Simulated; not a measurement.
# ZnS3: one candidate structure

Aim: relax ZnS3 from this start, ReO3 type (Pm-3m, No. 221), and see where it ends.

Computed with an electronic-structure code (DFT PBE, scalar-relativistic, plane waves, PAW, unless a step's input says otherwise).

## Step 1: The starting structure

Symmetry: Pm-3m, No. 221, cubic system. The conventional cell has a = 4.603 Å, b = 4.603 Å, c = 4.603 Å, α = 90.00°, β = 90.00°, γ = 90.00°. Zn (site symmetry m-3m) is surrounded by 6 S at 2.30 Å. S (site symmetry 4/mmm) has 2 Zn at 2.30 Å as nearest neighbours.

Structure file:

```cif
data_structure
_symmetry_space_group_name_H-M 'P 1'
_symmetry_Int_Tables_number 1
_cell_length_a 4.6030
_cell_length_b 4.6030
_cell_length_c 4.6030
_cell_angle_alpha 90.000
_cell_angle_beta 90.000
_cell_angle_gamma 90.000
_cell_volume 97.53
loop_
_atom_site_label
_atom_site_type_symbol
_atom_site_fract_x
_atom_site_fract_y
_atom_site_fract_z
_atom_site_occupancy
Zn1 Zn 0.00000 0.00000 0.00000 1
S1 S 0.50000 0.00000 0.00000 1
S2 S 0.00000 0.50000 0.00000 1
S3 S 0.00000 0.00000 0.50000 1
```

## Step 2: Probe: one point at the start

The input, input.yaml:

```yaml
crystal:
  lattice:
    - [4.6030185097, 0.0, 0.0]
    - [0.0, 4.6030185097, 0.0]
    - [0.0, 0.0, 4.6030185097]
  atoms:
    - { symbol: Zn, position: [0.0, 0.0, 0.0] }
    - { symbol: S, position: [0.5, 0.0, 0.0] }
    - { symbol: S, position: [0.0, 0.5, 0.0] }
    - { symbol: S, position: [0.0, 0.0, 0.5] }
basis:
  ecutwfc: 420
kpoints:
  mp_grid: { grid: [4, 4, 4] }
hamiltonian:
  xc: pbe
scf:
  occupations: { method: gaussian, width: 0.1 }
  lower_state_search: "off"
output:
  forces: true
  stress: true
  eigenvalues: true
```

On the command line:

```bash
$ dft run input.yaml --threads 1 --pin off --max-ram 2560MiB --backend cpu --events-out ev --progress --plain --runs-dir out
```

Output, cut to the lines that bear on the results:

```text
Warning: RAYON_NUM_THREADS=1 ignored (pool sized by the plan → 1); use --threads N
[...]
Pseudopotentials: kind: paw
Pseudopotential: Zn, paw, valence charge 12, recommended cutoff 420 eV (normal), Zn.paw
Pseudopotential: S, paw, valence charge 6, recommended cutoff 420 eV (normal), S.paw
Functional definition: PBE
[...]
Crystal: 4 atoms, lattice volume = 97.528 Å³
Basis set: ecut = 420 eV, 1935 PW (Γ), exchange–correlation on 64×64×64 points (8 copies of the dense FFT grid, shifted against one another)
Bands: 19, of which v1, the nominal top of the filled ones, is band 15 counted from 1 (14 counted from 0)
Symmetry: 48 space group operations
Space group: Pm-3m (ITA 221), of the structure as read, at distance tolerance 4.6e-5 Å
[...]
E sigma→0 (E₀):  -6021.883535 eV
Entropy (-TS):   -0.026395 eV (-6.599 meV/atom)
Fermi energy:    3.223920 eV
[...]
--- Forces (eV/Å), atoms counted from 1 ---
  atom   1  Zn    -0.00000000    -0.00000000     0.00000000
  atom   2  S     -0.00000000    -0.00000000    -0.00000000
  atom   3  S      0.00000000    -0.00000000     0.00000000
  atom   4  S      0.00000000    -0.00000000     0.00000000
[...]
--- Stress (GPa, compression-positive) ---
        3.728259       0.000000       0.000000
        0.000000       3.728259       0.000000
        0.000000       0.000000       3.728259
  P = ⅓ Tr σ = 3.7283 GPa (37.283 kbar)
--- Band table (eV; the first three rows and the last of 10) ---
  k-point 0: bands = ["-10.4949", "-8.2844", "-8.2844", "-3.4979", "-3.4979", "-3.4979", "-2.9104", "-2.9104", "-1.2386", "-1.2386", "-1.2386", "2.7425", "2.7425", "2.7425", "3.2941", "3.2941", "3.2941", "4.6067", "9.4203"]
[...]
```

It took 1.2 s on 1 thread of Intel Xeon 6975P-C (Granite Rapids), shared host; peak memory 0.37 GiB.

Read-out: pressure 3.7 GPa, largest force 0.00 eV/Å, gap on this mesh none (metal). The gap decides the next run's mesh: 10×10×10 points.

## Step 3: Relaxing cell and atoms

input.yaml: that of step 2 with these lines changed.

```diff
@@ -13,3 +13,3 @@
 kpoints:
-  mp_grid: { grid: [4, 4, 4] }
+  mp_grid: { grid: [10, 10, 10] }
 hamiltonian:
@@ -18,3 +18,2 @@
   occupations: { method: gaussian, width: 0.1 }
-  lower_state_search: "off"
 output:
@@ -23 +22,6 @@
   eigenvalues: true
+relax:
+  adjacent_minimum: "off"
+  f_tol: 0.01
+  max_steps: 80
+  cell: { stress_tol: 0.05 }
```

On the command line:

```bash
$ dft run input.yaml --threads 1 --pin off --max-ram 2560MiB --backend cpu --events-out ev --progress --plain --runs-dir out
```

Output:

```text
Warning: RAYON_NUM_THREADS=1 ignored (pool sized by the plan → 1); use --threads N
Engine: dft, x86_64-unknown-linux-gnu
[... 4 set-up lines as earlier in the session ...]
  parameter kappa = 0.804
  parameter beta = 0.06672455060314922
  exchange = pbe_x(kappa = kappa, mu = beta*pi^2/3)
  correlation = pbe_c(beta = beta)
Crystal: 4 atoms, lattice volume = 97.528 Å³
Basis set: ecut = 420 eV, 1935 PW (Γ), exchange–correlation on 64×64×64 points (8 copies of the dense FFT grid, shifted against one another)
Bands: 19, of which v1, the nominal top of the filled ones, is band 15 counted from 1 (14 counted from 0)
[... 2 set-up lines as earlier in the session ...]
k-points: 56 of 1000
Non-local potential: Zn, projectors of the file, l = 0: 2, l = 1: 2, l = 2: 3, l = 3: 1
Non-local potential: S, projectors of the file, l = 0: 2, l = 1: 2, l = 2: 2
PAW form: soft (Blöchl's): semilocal exchange-correlation on the pseudo side does not see the compensation charge
PAW one-centre angular grid: Zn, 590 points (default); XC on 64 Gauss nodes
PAW one-centre angular grid: S, 110 points (default); XC on 64 Gauss nodes
Initial density: superposition of atomic densities (neutral atoms: chi_scale 0, normalization atom), corrected by the library's trained network
Initial wavefunctions: pseudopotential atomic-orbital guess
Functional: x = pbe(κ = 0.804, μ = 0.2195149727645171), c = pbe(β = 0.06672455060314922)
SCF iter   1: F=—  HF=-6021.848544 eV  |F-HF|=—  |Δ(HF+E_count)|=         —  Δρ=5.63e-3  dr2=3.32e-2  ethr=1.77e-3  ⟨swp⟩=7.0  Hψ=5921  notcnv=0
preconditioner: auto → LDOS  [metal: Δε(μ)=0.006 eV  Ē_g=8.966 eV  σ=0.100 eV  W_gap=0.04  n_scr=18 (ndim 8)  ℏωp=20.6 eV  f_vac=0.118  D(μ)=6.12/eV (n_scr^D=80)  β→1.0]
SCF iter   2: F=—  HF=-6021.842533 eV  |F-HF|=—  |Δ(HF+E_count)|=   6.01e-3  Δρ=2.24e-3  dr2=2.44e-3  ethr=1.11e-4  ⟨swp⟩=2.1  Hψ=2295  notcnv=0  defer=7
SCF iter   3: F=—  HF=-6021.842554 eV  |F-HF|=—  |Δ(HF+E_count)|=   2.19e-5  Δρ=4.65e-4  dr2=1.73e-4  ethr=8.12e-6  ⟨swp⟩=2.6  Hψ=1873  notcnv=0  defer=7
SCF iter   4: F=—  HF=-6021.842688 eV  |F-HF|=—  |Δ(HF+E_count)|=   1.34e-4  Δρ=6.53e-4  dr2=2.72e-4  ethr=5.76e-7  ⟨swp⟩=2.2  Hψ=1823  notcnv=0  defer=7
SCF iter   5: F=—  HF=-6021.842581 eV  |F-HF|=—  |Δ(HF+E_count)|=   1.07e-4  Δρ=6.83e-5  dr2=5.41e-6  ethr=5.76e-7  ⟨swp⟩=2.0  Hψ=1525  notcnv=0  defer=7
SCF iter   6: F=—  HF=-6021.842909 eV  |F-HF|=—  |Δ(HF+E_count)|=   3.28e-4  Δρ=6.24e-6  dr2=3.01e-8  ethr=3.33e-10  ⟨swp⟩=5.6  Hψ=6367  notcnv=0
SCF iter   7: F=-6021.842909 eV  HF=-6021.842909 eV  |F-HF|=2.39e-9  |Δ(HF+E_count)|=   1.52e-8  Δρ=1.44e-6  dr2=2.52e-9  ethr=1.00e-10  ⟨swp⟩=2.2  Hψ=3927  notcnv=0
SCF 1 converged in 7 iterations: F = -6021.842909 eV  dr2 = 2.52e-9
relax step   1: F+E_penalty+E_count = -6021.84290901 eV  Δ(F+E_penalty+E_count) = +0.000e0 eV  max|allowed force component| = 1.415e-30 eV/Å  Δτ_max = 0.0000 Å  P = +3.511 GPa  Ω = 97.528 Å³  (7 SCF iters, dr2 threshold 1.00e-7 eV, accepted)
Crystal: 4 atoms, lattice volume = 101.415 Å³
Initial density: handed on by an earlier stage of this run
Initial wavefunctions: those handed on with the density
iter 1 solved again at ethr=5.18e-6 eV; its pass at ethr=3.10e-3 eV (dr2=1.55e-3 eV) is discarded
SCF iter   1: F=—  HF=-6021.900505 eV  |F-HF|=—  |Δ(HF+E_count)|=         —  Δρ=1.44e-3  dr2=1.58e-3  ethr=5.18e-6  ⟨swp⟩=1.5  Hψ=7182  notcnv=0
preconditioner: auto → LDOS  [metal: Δε(μ)=0.010 eV  Ē_g=8.811 eV  σ=0.100 eV  W_gap=0.06  n_scr=18 (ndim 8)  ℏωp=20.2 eV  f_vac=0.129  D(μ)=6.72/eV (n_scr^D=80)  β→1.0]
SCF iter   2: F=—  HF=-6021.900244 eV  |F-HF|=—  |Δ(HF+E_count)|=   2.61e-4  Δρ=9.85e-4  dr2=5.34e-4  ethr=5.18e-6  ⟨swp⟩=2.0  Hψ=1892  notcnv=0
SCF iter   3: F=—  HF=-6021.900156 eV  |F-HF|=—  |Δ(HF+E_count)|=   8.78e-5  Δρ=7.65e-4  dr2=3.71e-4  ethr=1.78e-6  ⟨swp⟩=2.1  Hψ=1776  notcnv=0
SCF iter   4: F=—  HF=-6021.900328 eV  |F-HF|=—  |Δ(HF+E_count)|=   1.72e-4  Δρ=3.67e-4  dr2=9.09e-5  ethr=1.24e-6  ⟨swp⟩=2.0  Hψ=1316  notcnv=0
SCF iter   5: F=—  HF=-6021.900298 eV  |F-HF|=—  |Δ(HF+E_count)|=   2.97e-5  Δρ=8.64e-5  dr2=5.62e-6  ethr=3.03e-7  ⟨swp⟩=2.1  Hψ=1390  notcnv=0
SCF iter   6: F=-6021.900297 eV  HF=-6021.900297 eV  |F-HF|=5.96e-8  |Δ(HF+E_count)|=   1.29e-6  Δρ=1.01e-5  dr2=6.10e-8  ethr=1.33e-9  ⟨swp⟩=3.5  Hψ=5163  notcnv=0
SCF 2 converged in 6 iterations: F = -6021.900297 eV  dr2 = 6.10e-8
relax step   2: F+E_penalty+E_count = -6021.90029692 eV  Δ(F+E_penalty+E_count) = -5.739e-2 eV  max|allowed force component| = 1.574e-30 eV/Å  Δτ_max = 0.0000 Å  P = +1.366 GPa  Ω = 101.415 Å³  energy of the carried Pulay correction = -8.307e-4 eV  (6 SCF iters, dr2 threshold 4.00e-7 eV, accepted)
Crystal: 4 atoms, lattice volume = 104.055 Å³
Basis set: ecut = 420 eV, 2007 PW (Γ), exchange–correlation on 64×64×64 points (8 copies of the dense FFT grid, shifted against one another)
iter 1 solved again at ethr=2.50e-6 eV; its pass at ethr=3.10e-3 eV (dr2=7.49e-4 eV) is discarded
SCF iter   1: F=—  HF=-6021.911966 eV  |F-HF|=—  |Δ(HF+E_count)|=         —  Δρ=8.70e-4  dr2=5.67e-4  ethr=2.50e-6  ⟨swp⟩=1.9  Hψ=6622  notcnv=0
preconditioner: auto → LDOS  [metal: Δε(μ)=0.010 eV  Ē_g=8.700 eV  σ=0.100 eV  W_gap=0.06  n_scr=18 (ndim 8)  ℏωp=19.9 eV  f_vac=0.134  D(μ)=7.02/eV (n_scr^D=80)  β→1.0]
SCF iter   2: F=—  HF=-6021.911876 eV  |F-HF|=—  |Δ(HF+E_count)|=   9.02e-5  Δρ=5.56e-4  dr2=1.75e-4  ethr=1.89e-6  ⟨swp⟩=2.0  Hψ=1832  notcnv=0
SCF iter   3: F=—  HF=-6021.912073 eV  |F-HF|=—  |Δ(HF+E_count)|=   1.97e-4  Δρ=4.71e-4  dr2=1.43e-4  ethr=5.85e-7  ⟨swp⟩=2.8  Hψ=2176  notcnv=0
SCF iter   4: F=—  HF=-6021.912034 eV  |F-HF|=—  |Δ(HF+E_count)|=   3.86e-5  Δρ=2.31e-4  dr2=3.63e-5  ethr=4.78e-7  ⟨swp⟩=2.0  Hψ=1314  notcnv=0
SCF iter   5: F=—  HF=-6021.912022 eV  |F-HF|=—  |Δ(HF+E_count)|=   1.21e-5  Δρ=5.76e-5  dr2=2.58e-6  ethr=1.21e-7  ⟨swp⟩=2.0  Hψ=1358  notcnv=0
SCF iter   6: F=-6021.912021 eV  HF=-6021.912021 eV  |F-HF|=2.03e-8  |Δ(HF+E_count)|=   5.63e-7  Δρ=6.64e-6  dr2=2.47e-8  ethr=1.33e-9  ⟨swp⟩=3.2  Hψ=5050  notcnv=0
SCF 3 converged in 6 iterations: F = -6021.912021 eV  dr2 = 2.47e-8
relax step   3: F+E_penalty+E_count = -6021.91202143 eV  Δ(F+E_penalty+E_count) = -1.172e-2 eV  max|allowed force component| = 1.007e-30 eV/Å  Δτ_max = 0.0000 Å  P = +0.153 GPa  Ω = 104.055 Å³  energy of the carried Pulay correction = -1.377e-3 eV  (6 SCF iters, dr2 threshold 4.00e-7 eV, accepted)
Crystal: 4 atoms, lattice volume = 104.414 Å³
iter 1 solved again at ethr=3.80e-8 eV; its pass at ethr=3.10e-3 eV (dr2=1.14e-5 eV) is discarded
SCF iter   1: F=—  HF=-6021.911911 eV  |F-HF|=—  |Δ(HF+E_count)|=         —  Δρ=1.15e-4  dr2=9.54e-6  ethr=3.80e-8  ⟨swp⟩=3.1  Hψ=7130  notcnv=0
preconditioner: auto → LDOS  [metal: Δε(μ)=0.008 eV  Ē_g=8.683 eV  σ=0.100 eV  W_gap=0.05  n_scr=18 (ndim 8)  ℏωp=19.9 eV  f_vac=0.134  D(μ)=7.06/eV (n_scr^D=80)  β→1.0]
SCF iter   2: F=—  HF=-6021.912122 eV  |F-HF|=—  |Δ(HF+E_count)|=   2.11e-4  Δρ=7.50e-5  dr2=3.19e-6  ethr=3.18e-8  ⟨swp⟩=2.0  Hψ=1839  notcnv=0
SCF iter   3: F=—  HF=-6021.912121 eV  |F-HF|=—  |Δ(HF+E_count)|=   5.51e-7  Δρ=6.25e-5  dr2=2.55e-6  ethr=1.06e-8  ⟨swp⟩=2.9  Hψ=2199  notcnv=0
SCF iter   4: F=—  HF=-6021.912121 eV  |F-HF|=—  |Δ(HF+E_count)|=   6.55e-7  Δρ=3.15e-5  dr2=6.74e-7  ethr=8.50e-9  ⟨swp⟩=2.0  Hψ=1297  notcnv=0
SCF iter   5: F=-6021.912120 eV  HF=-6021.912120 eV  |F-HF|=6.17e-8  |Δ(HF+E_count)|=   2.23e-7  Δρ=7.95e-6  dr2=4.81e-8  ethr=1.95e-10  ⟨swp⟩=3.9  Hψ=4538  notcnv=0
SCF 4 converged in 5 iterations: F = -6021.912120 eV  dr2 = 4.81e-8
relax step   4: F+E_penalty+E_count = -6021.91212040 eV  Δ(F+E_penalty+E_count) = -9.898e-5 eV  max|allowed force component| = 3.040e-31 eV/Å  Δτ_max = 0.0000 Å  P = +0.002 GPa  Ω = 104.414 Å³  energy of the carried Pulay correction = -1.450e-3 eV  (5 SCF iters, dr2 threshold 5.86e-8 eV, accepted)
Initial wavefunctions: pseudopotential atomic-orbital guess (no wavefunctions were taken with the density)
iter 1 solved again at ethr=2.52e-7 eV; its pass at ethr=3.10e-3 eV (dr2=7.55e-5 eV) is discarded
SCF iter   1: F=—  HF=-6021.909329 eV  |F-HF|=—  |Δ(HF+E_count)|=         —  Δρ=3.45e-4  dr2=5.42e-6  ethr=2.52e-7  ⟨swp⟩=3.0  Hψ=8782  notcnv=0
preconditioner: auto → LDOS  [metal: Δε(μ)=0.008 eV  Ē_g=8.675 eV  σ=0.100 eV  W_gap=0.05  n_scr=18 (ndim 8)  ℏωp=19.9 eV  f_vac=0.134  D(μ)=7.07/eV (n_scr^D=80)  β→1.0]
SCF iter   2: F=—  HF=-6021.913577 eV  |F-HF|=—  |Δ(HF+E_count)|=   4.25e-3  Δρ=1.56e-4  dr2=1.87e-5  ethr=1.81e-8  ⟨swp⟩=3.0  Hψ=2382  notcnv=0
SCF iter   3: F=—  HF=-6021.913576 eV  |F-HF|=—  |Δ(HF+E_count)|=   1.41e-6  Δρ=6.97e-5  dr2=2.56e-6  ethr=1.81e-8  ⟨swp⟩=2.0  Hψ=1727  notcnv=0
SCF iter   4: F=—  HF=-6021.913574 eV  |F-HF|=—  |Δ(HF+E_count)|=   1.75e-6  Δρ=1.99e-5  dr2=4.03e-7  ethr=8.53e-9  ⟨swp⟩=2.0  Hψ=1578  notcnv=0
SCF iter   5: F=—  HF=-6021.913574 eV  |F-HF|=—  |Δ(HF+E_count)|=   5.28e-8  Δρ=8.89e-6  dr2=8.93e-8  ethr=1.34e-9  ⟨swp⟩=2.8  Hψ=1641  notcnv=0
SCF iter   6: F=—  HF=-6021.913574 eV  |F-HF|=—  |Δ(HF+E_count)|=   4.21e-9  Δρ=2.21e-6  dr2=4.57e-9  ethr=2.98e-10  ⟨swp⟩=2.2  Hψ=1523  notcnv=0
SCF iter   7: F=—  HF=-6021.913574 eV  |F-HF|=—  |Δ(HF+E_count)|=  8.39e-10  Δρ=2.03e-7  dr2=4.23e-11  ethr=1.52e-11  ⟨swp⟩=2.1  Hψ=1554  notcnv=0
SCF iter   8: F=-6021.913574 eV  HF=-6021.913574 eV  |F-HF|=2.73e-12  |Δ(HF+E_count)|=    0.00e0  Δρ=2.56e-8  dr2=6.58e-13  ethr=1.00e-12  ⟨swp⟩=4.6  Hψ=3959  notcnv=0
the search or the solves at the SCF's close seem to have found levels that the self-consistency loop had missed (the run counts 1). By its estimate they hold under 1e-12 electrons; where the run keeps them, the occupations were computed again with them
SCF 5 converged in 8 iterations: F = -6021.913574 eV  dr2 = 6.58e-13
relax step   5: F+E_penalty+E_count = -6021.91357419 eV  Δ(F+E_penalty+E_count) = -1.454e-3 eV  max|allowed force component| = 4.910e-31 eV/Å  Δτ_max = 0.0000 Å  P = +0.002 GPa  Ω = 104.414 Å³  stress off target by 2.06e-3 GPa  SCF on the basis re-selected at this cell (its energy is not comparable with the rows above)  (8 SCF iters)
basis re-selected at this cell: Δ(F+E_penalty+E_count) = -1.454e-3 eV, ΔP = +0.000 GPa vs the last step (what re-selecting the basis moved, of the pressure what is left beyond the Pulay correction that the steps carried, after the strain that the cell walked since its last selection, with what the two solves' SCF thresholds leave and, on support functions, any second-order correction that the steps lacked; it is no measure of the basis error at this ecutwfc). This SCF's stress stands 2.06e-3 GPa from its target on what of the cell is left free (relax.cell.stress_tol is 5.00e-2 GPa) and its largest allowed force component is 4.91e-31 eV/Å (relax.f_tol is 1.00e-2 eV/Å): within both
SCF converged after 8 iterations
Free energy (F): -6021.913574 eV
Harris-Foulkes:  -6021.913574 eV  (|F-HF|=2.73e-12)
Internal energy: -6021.878249 eV  (E = F + TS)
E sigma→0 (E₀):  -6021.895911 eV
Entropy (-TS):   -0.035326 eV (-8.831 meV/atom)
Fermi energy:    2.470638 eV
--- Per-component energies (eV) ---
  E_band       = -92.988557
  E_kinetic    = 441.714492
  E_local      = -3010.078399  (includes V_loc(G=0)·N_el)
  E_nonlocal   = 699.311505
  E_hartree    = 1245.352962
  E_xc         = -422.763442
  E_vxc        = -306.544853  (∫ρ·V_xc dr)
  E_paw        = -3626.448130  (= ΣΔE_a)
  E_vpaw       = -408.096862  (= ΣTr[D̂ρ^β])
  E_aug_tail   = -0.000352  (compensation charges beyond the density's cutoff)
  E_ewald      = -1348.966884
  E_smearing   = -0.035326  (= −TS)
  E_closure    = 0.000000  (closes the sum)
  Σ components = -6021.913574   (vs F -6021.913574, Δ=0.00e0)
--- Forces (eV/Å), atoms counted from 1 ---
  atom   1  Zn     0.00000000     0.00000000     0.00000000
  atom   2  S      0.00000000    -0.00000000    -0.00000000
  atom   3  S      0.00000000     0.00000000     0.00000000
  atom   4  S      0.00000000     0.00000000    -0.00000000
  max |Σ_I F_I| component: 6.66e-31 eV/Å
--- Stress (GPa, compression-positive) ---
        0.002060       0.000000      -0.000000
        0.000000       0.002060       0.000000
       -0.000000       0.000000       0.002060
  P = ⅓ Tr σ = 0.0021 GPa (0.021 kbar)
--- Band table (eV; the first three rows and the last of 56) ---
  k-point 0: bands = ["-10.8019", "-8.8482", "-8.8482", "-4.1740", "-4.1740", "-4.1740", "-3.6950", "-3.6950", "-1.6245", "-1.6245", "-1.6245", "2.1074", "2.1074", "2.1074", "2.5698", "2.5698", "2.5698", "3.7294", "8.5710"]
  k-point 1: bands = ["-10.7652", "-8.8791", "-8.8460", "-4.1796", "-4.1796", "-4.1739", "-3.8487", "-3.6946", "-1.5926", "-1.5926", "-1.4690", "2.0679", "2.0769", "2.0769", "2.3352", "2.5322", "2.5322", "4.0465", "8.7303"]
  k-point 2: bands = ["-10.6608", "-8.9697", "-8.8402", "-4.1939", "-4.1939", "-4.1743", "-4.1736", "-3.6934", "-1.5057", "-1.5057", "-1.1268", "1.8901", "1.9676", "1.9694", "1.9694", "2.4625", "2.4625", "4.7624", "9.1460"]
  k-point 55: bands = ["-9.2268", "-9.2268", "-9.2268", "-4.7757", "-4.7757", "-4.7059", "-4.3081", "-4.3081", "-4.3081", "0.0410", "0.0410", "0.0410", "3.1567", "3.1567", "3.4017", "3.4017", "3.4017", "8.1750", "8.5178"]
--- Relaxed structure (4 steps of the walk, 4 accepted, 1 SCFs on fresh bases) ---
  F+E_penalty+E_count = -6021.91357419 eV   max|allowed force component| = 4.910e-31 eV/Å   (the final SCF, on the basis selected at the relaxed cell)
  cell:  # Å, volume = 104.4145 Å³
    - [4.708908394814127, 1.4925957069001076e-33, -1.765435782354966e-34]
    - [4.654330698935819e-34, 4.708908394814127, 0.0]
    - [3.3703774026776627e-34, 0.0, 4.708908394814127]
  atoms:
    - { symbol: Zn, position: [-3.40499564782266e-39, -1.1917484781203539e-38, 8.512489125688364e-40] }
    - { symbol: S, position: [0.5, -1.702497822791791e-39, 1.1066235868547855e-38] }
    - { symbol: S, position: [5.107493477799541e-38, 0.5, -2.5537467388956895e-39] }
    - { symbol: S, position: [2.383496956320173e-38, -1.1066235869047198e-37, 0.5] }
```

It took 18 s on 1 thread of Intel Xeon 6975P-C (Granite Rapids), shared host; peak memory 0.47 GiB.

Relaxation path:

```
step  E - E(step 1) (eV/cell)  largest force component (eV/Å)  pressure (GPa)  volume (Å³)
   1                   0.0000                          0.0000            3.51        97.53
   2                  -0.0574                          0.0000            1.37       101.41
   3                  -0.0691                          0.0000            0.15       104.06
   4                  -0.0692                          0.0000            0.00       104.41
   5                  -0.0707                          0.0000            0.00       104.41
```

Step 1 is the start. Step 5 repeats the geometry before it on a plane-wave basis chosen anew for that cell, so its energy need not be comparable with the rows above.

|  | before | after | change |
| --- | --- | --- | --- |
| a (Å) | 4.603 | 4.709 | +2.3 % |
| b (Å) | 4.603 | 4.709 | +2.3 % |
| c (Å) | 4.603 | 4.709 | +2.3 % |
| volume (Å³/atom) | 24.38 | 26.10 | +7.1 % |
| shortest distance (Å) | 2.302 | 2.354 | +2.3 % |
| space group (0.01 Å) | Pm-3m | Pm-3m | same |

The run keeps the 48 symmetry operations of the start, so it could not have lowered the symmetry.

## Step 4: Changed: occupations.method methfessel_paxton, occupations.width 0.005, preconditioner local_kerker

The input, input.yaml:

```yaml
crystal:
  lattice:
    - [4.7089083948, 0.0, 0.0]
    - [0.0, 4.7089083948, 0.0]
    - [0.0, 0.0, 4.7089083948]
  atoms:
    - { symbol: Zn, position: [0.0, 0.0, 0.0] }
    - { symbol: S, position: [0.5, 0.0, 0.0] }
    - { symbol: S, position: [0.0, 0.5, 0.0] }
    - { symbol: S, position: [0.0, 0.0, 0.5] }
basis:
  ecutwfc: 420
kpoints:
  mp_grid: { grid: [10, 10, 10] }
hamiltonian:
  xc: pbe
scf:
  occupations: { method: methfessel_paxton, width: 0.005 }
  mixing: { preconditioner: local_kerker }
output:
  forces: true
  eigenvalues: true
  stress: true
```

On the command line:

```bash
$ dft run input.yaml --threads 1 --pin off --max-ram 2560MiB --backend cpu --events-out ev --progress --plain --runs-dir out
```

Output, cut to the lines that bear on the results:

```text
Warning: RAYON_NUM_THREADS=1 ignored (pool sized by the plan → 1); use --threads N
[...]
[... 4 set-up lines as earlier in the session ...]
[...]
Crystal: 4 atoms, lattice volume = 104.414 Å³
[...]
  atom   4  S      0.00000000     0.00000000    -0.00000000
[...]
--- Stress (GPa, compression-positive) ---
       -0.029837      -0.000000       0.000000
       -0.000000      -0.029837       0.000000
       -0.000000       0.000000      -0.029837
  P = ⅓ Tr σ = -0.0298 GPa (-0.298 kbar)
--- Band table (eV; the first three rows and the last of 56) ---
  k-point 0: bands = ["-10.8028", "-8.8493", "-8.8493", "-4.1733", "-4.1733", "-4.1733", "-3.6945", "-3.6945", "-1.6253", "-1.6253", "-1.6253", "2.1066", "2.1066", "2.1066", "2.5689", "2.5689", "2.5689", "3.7292", "8.5709"]
[...]
```

Wall time 5 s (1 thread of Intel Xeon 6975P-C (Granite Rapids), shared host); peak memory 0.43 GiB.

```
    run     ending        energy change  pressure (GPa)  gap (eV)  force (eV/Å)  cycles  time
 step 3  converged                    0             0.0      0.00          0.00       -  18 s
variant  converged  +0.7 meV/atom (σ→0)             0.0      0.00          0.00       9   5 s
```


(Continued in part 2 of 3.)
